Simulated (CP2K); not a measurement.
**PM6 run of SiHSCl2 (SMILES S[Si](Cl)Cl)**

Aim: the vertical electron affinity of SiHSCl2 at PM6, from 2 runs. 

The results are computed with CP2K 2026.2.

5 further runs of the same task are left out: 5 set aside as unsound or not needed.

## 1. The structure to begin with

The species is SiHSCl2 (5 atoms), meant as a doublet with charge 0. SMILES: `S[Si](Cl)Cl`. Geometry: relaxed at GFN2-xTB. This is one conformer, not always the lowest.

Bond lengths: S1–Si2 2.178 Å, Si2–Cl3 2.031 Å, Si2–Cl4 2.032 Å, S1–H5 1.330 Å. Angles: S1–Si2–Cl3 110.4°, S1–Si2–Cl4 109.9°, Cl3–Si2–Cl4 108.2°, Si2–S1–H5 95.2°.

## 2. Energy and gradient at PM6

File molecule.xyz:

```xyz
5

S      0.214480     1.667870    -0.197900
Si     0.144200    -0.240450     0.850200
Cl     1.477330    -1.542530     0.042440
Cl    -1.711680    -1.051400     0.687410
H     -0.124330     1.166520    -1.382150
```

File job.inp:

```
&GLOBAL
    PROJECT_NAME job
    RUN_TYPE ENERGY_FORCE
    PRINT_LEVEL MEDIUM
&END GLOBAL

&FORCE_EVAL
    METHOD QUICKSTEP
    &DFT
        CHARGE 0
        MULTIPLICITY 2
        UNRESTRICTED_KOHN_SHAM T
        &QS
            METHOD PM6
            EPS_DEFAULT 1.0E-10
            &SE
                &COULOMB
                    CUTOFF [angstrom] 50
                    RC_RANGE [angstrom] 0
                &END COULOMB
                &EXCHANGE
                    CUTOFF [angstrom] 50
                    RC_RANGE [angstrom] 0
                &END EXCHANGE
            &END SE
        &END QS
        # no periodic images
        &POISSON
            PERIODIC NONE
            POISSON_SOLVER ANALYTIC
        &END POISSON
        &SCF
            SCF_GUESS ATOMIC
            EPS_SCF 1.0E-07
            MAX_SCF 150
            &DIAGONALIZATION
                ALGORITHM STANDARD
            &END DIAGONALIZATION
            &MIXING
                METHOD DIRECT_P_MIXING
                ALPHA 0.4
            &END MIXING
        &END SCF
        &PRINT
            &MOMENTS
                PERIODIC F
                REFERENCE COM
                MAX_MOMENT 1
            &END MOMENTS
            &MO ON
                ENERGIES T
                OCCUPATION_NUMBERS T
                NDIGITS 6
                &EACH
                    QS_SCF 0
                &END EACH
                ADD_LAST NUMERIC
            &END MO
            &HIRSHFELD OFF
            &END HIRSHFELD
        &END PRINT
    &END DFT
    # atoms, cell and kinds
    &SUBSYS
        # box in angstrom
        &CELL
            ABC [angstrom] 11.2 11.2 10.2
            PERIODIC NONE
        &END CELL
        &TOPOLOGY
            COORD_FILE_NAME molecule.xyz
            COORD_FILE_FORMAT XYZ
            &CENTER_COORDINATES
            &END CENTER_COORDINATES
        &END TOPOLOGY
    &END SUBSYS
    # extra output
    &PRINT
        &FORCES ON
        &END FORCES
    &END PRINT
&END FORCE_EVAL
```

Launch:

```
$ OMP_NUM_THREADS=1 cp2k.psmp job.inp > job.out
```

The program printed:

```text
CP2K| version string:                                       CP2K version 2026.2
[...]
 GLOBAL| Method name                                                        CP2K
[...]
 GLOBAL| Run type                                                   ENERGY_FORCE
[...]
                             - Atoms:                                          5
[...]
                             - Spherical basis functions:                     37
[...]
 Number of electrons:                                                         13
[...]
     1 P_Mix/Diag. 0.40E+00    0.0     0.48414752       -25.6773328242 -2.57E+01
[...]
    37 DIIS/Diag.  0.89E-07    0.0     0.00000009       -28.3565336354 -1.35E-13
  *** SCF run converged in    37 steps ***
  Core-core repulsion energy [eV]:                           1052.58655870035818
  Core Hamiltonian energy [eV]:                             -1206.05170349018726
  Two-electron integral energy [eV]:                        -1236.31075360878594
  Electronic energy [eV]:                                   -1824.20708029458046
  Total energy [eV]:                                         -771.62052159422205
  Atomic reference energy [eV]:                               769.59021512414154
  Heat of formation [kcal/mol]:                               -46.81998317624333
[...]
 SE_DIPOLE| Moment [Debye]         -0.04065243       0.03899123      -0.22873225
 SE_DIPOLE| Derivative [a.u.]       0.00000000       0.00000000       0.00000000
 ENERGY| Total FORCE_EVAL ( QS ) energy [hartree]            -28.356533635400190
 FORCES| Atomic forces [hartree/bohr]
 FORCES|   Atom     x               y               z               |f|
 FORCES|      1  5.09049911E-03  5.72249718E-05  2.28741613E-02   2.34338156E-02
 FORCES|      2 -2.21114888E-03  1.04636384E-02 -1.83691033E-02   2.12556079E-02
 FORCES|      3  7.25937845E-03 -4.52235248E-03  4.01596805E-03   9.44871668E-03
 FORCES|      4 -6.23068650E-03 -2.66504949E-03  6.74730209E-03   9.56295083E-03
 FORCES|      5 -3.90804218E-03 -3.33346143E-03 -1.52683281E-02   1.61092086E-02
 FORCES| Sum    -5.89805982E-16  1.11022302E-16 -1.66533454E-16
 FORCES| Total atomic force                                       6.22840621E-16
[...]
```

Wall time 0.93 s (1 thread of AMD EPYC 9R45 (Zen 5), shared host); peak memory 0.19 GiB.

## 3. The singlet anion at the same level

molecule.xyz is that of step 2.

File mol.inp:

```
&GLOBAL
   PROJECT_NAME mol
   RUN_TYPE ENERGY_FORCE
   PRINT_LEVEL MEDIUM
&END GLOBAL
&FORCE_EVAL
   METHOD Quickstep
   &DFT
      CHARGE -1
      MULTIPLICITY 1
      # Quickstep
      &QS
         METHOD PM6
         EPS_DEFAULT 1.0E-10
         &SE
            &COULOMB
               CUTOFF [angstrom] 50
               RC_RANGE [angstrom] 0
            &END COULOMB
            &EXCHANGE
               CUTOFF [angstrom] 50
               RC_RANGE [angstrom] 0
            &END EXCHANGE
         &END SE
      &END QS
      # isolated system
      &POISSON
         PERIODIC NONE
         POISSON_SOLVER ANALYTIC
      &END POISSON
      # self-consistent field
      &SCF
         SCF_GUESS ATOMIC
         EPS_SCF 1.0E-07
         MAX_SCF 80
         ADDED_MOS 8
         &DIAGONALIZATION
            ALGORITHM STANDARD
         &END DIAGONALIZATION
         &MIXING
            METHOD DIRECT_P_MIXING
            ALPHA 0.4
         &END MIXING
      &END SCF
      &PRINT
         &MOMENTS
            PERIODIC F
            REFERENCE COM
            MAX_MOMENT 1
         &END MOMENTS
         &MO ON
            ENERGIES T
            OCCUPATION_NUMBERS T
            NDIGITS 6
            &EACH
               QS_SCF 0
            &END EACH
            ADD_LAST NUMERIC
         &END MO
         &HIRSHFELD OFF
         &END HIRSHFELD
      &END PRINT
   &END DFT
   &SUBSYS
      # box in angstrom
      &CELL
         ABC [angstrom] 11.2 11.2 10.2
         PERIODIC NONE
      &END CELL
      &TOPOLOGY
         COORD_FILE_NAME molecule.xyz
         COORD_FILE_FORMAT XYZ
         &CENTER_COORDINATES
         &END CENTER_COORDINATES
      &END TOPOLOGY
   &END SUBSYS
   # extra output
   &PRINT
      &FORCES ON
      &END FORCES
   &END PRINT
&END FORCE_EVAL
```

Launch:

```
$ OMP_NUM_THREADS=1 cp2k.psmp -i mol.inp > mol.out 2>&1
```

The program printed:

```text
CP2K| version string:                                       CP2K version 2026.2
[...]
 GLOBAL| Method name                                                        CP2K
[...]
 GLOBAL| Run type                                                   ENERGY_FORCE
[...]
                             - Atoms:                                          5
[...]
                             - Spherical basis functions:                     37
[...]
 Number of electrons:                                                         26
[...]
     1 P_Mix/Diag. 0.40E+00    0.0     0.87798731       -24.8307788817 -2.48E+01
[...]
    28 DIIS/Diag.  0.46E-07    0.0     0.00000003       -28.4483560628 -3.20E-14
  *** SCF run converged in    28 steps ***
  Core-core repulsion energy [eV]:                           1052.58655870035818
  Core Hamiltonian energy [eV]:                             -1238.51858536938084
  Two-electron integral energy [eV]:                        -1176.37422048515123
  Electronic energy [eV]:                                   -1826.70569561195634
  Total energy [eV]:                                         -774.11913691159816
  Atomic reference energy [eV]:                               769.59021512414154
  Heat of formation [kcal/mol]:                              -104.43942578128919
[...]
 SE_DIPOLE| Moment [Debye]          0.63346405       1.62723452       1.85665648
 SE_DIPOLE| Derivative [a.u.]       0.00000000       0.00000000       0.00000000
 ENERGY| Total FORCE_EVAL ( QS ) energy [hartree]            -28.448356062754335
 FORCES| Atomic forces [hartree/bohr]
 FORCES|   Atom     x               y               z               |f|
 FORCES|      1  3.51201758E-03  2.05111013E-02  1.00935300E-03   2.08340668E-02
 FORCES|      2  8.89946465E-03  1.78878242E-02  2.89089914E-02   3.51412081E-02
 FORCES|      3  2.65287629E-02 -2.44830749E-02 -1.34197932E-02   3.85134661E-02
 FORCES|      4 -3.56643575E-02 -1.50774528E-02 -8.80678247E-04   3.87304992E-02
 FORCES|      5 -3.27588767E-03  1.16160219E-03 -1.56178730E-02   1.59999599E-02
 FORCES| Sum     8.32667268E-17  2.49800181E-16  5.55111512E-17
 FORCES| Total atomic force                                       2.69100290E-16
[...]
```

Wall time 0.91 s (1 thread of AMD EPYC 9R45 (Zen 5), shared host); peak memory 0.19 GiB.

## 4. Results

At PM6:

```
                                                  quantity            value
                             doublet SiHSCl2: total energy     -28.35653 Eh
                            doublet SiHSCl2: dipole moment           0.24 D
       doublet SiHSCl2: HOMO energy (highest over α and β)         -7.89 eV
doublet SiHSCl2: heat of formation at this unrelaxed shape   -46.8 kcal/mol
                 doublet SiHSCl2: largest force on an atom       1.205 eV/Å
                               singlet anion: total energy     -28.44836 Eh
                                singlet anion: HOMO energy         -2.68 eV
                                singlet anion: LUMO energy          3.42 eV
                              singlet anion: HOMO–LUMO gap          6.10 eV
  singlet anion: heat of formation at this unrelaxed shape  -104.4 kcal/mol
                   singlet anion: largest force on an atom       1.992 eV/Å
         vertical electron affinity (to the singlet anion)         2.499 eV
```

**Reading.** At fixed nuclei the extra electron is bound by 2.50 eV (241 kJ/mol). The largest force (doublet SiHSCl2) is 1.21 eV/Å: the shape isn't a stationary point for this species at this level. 
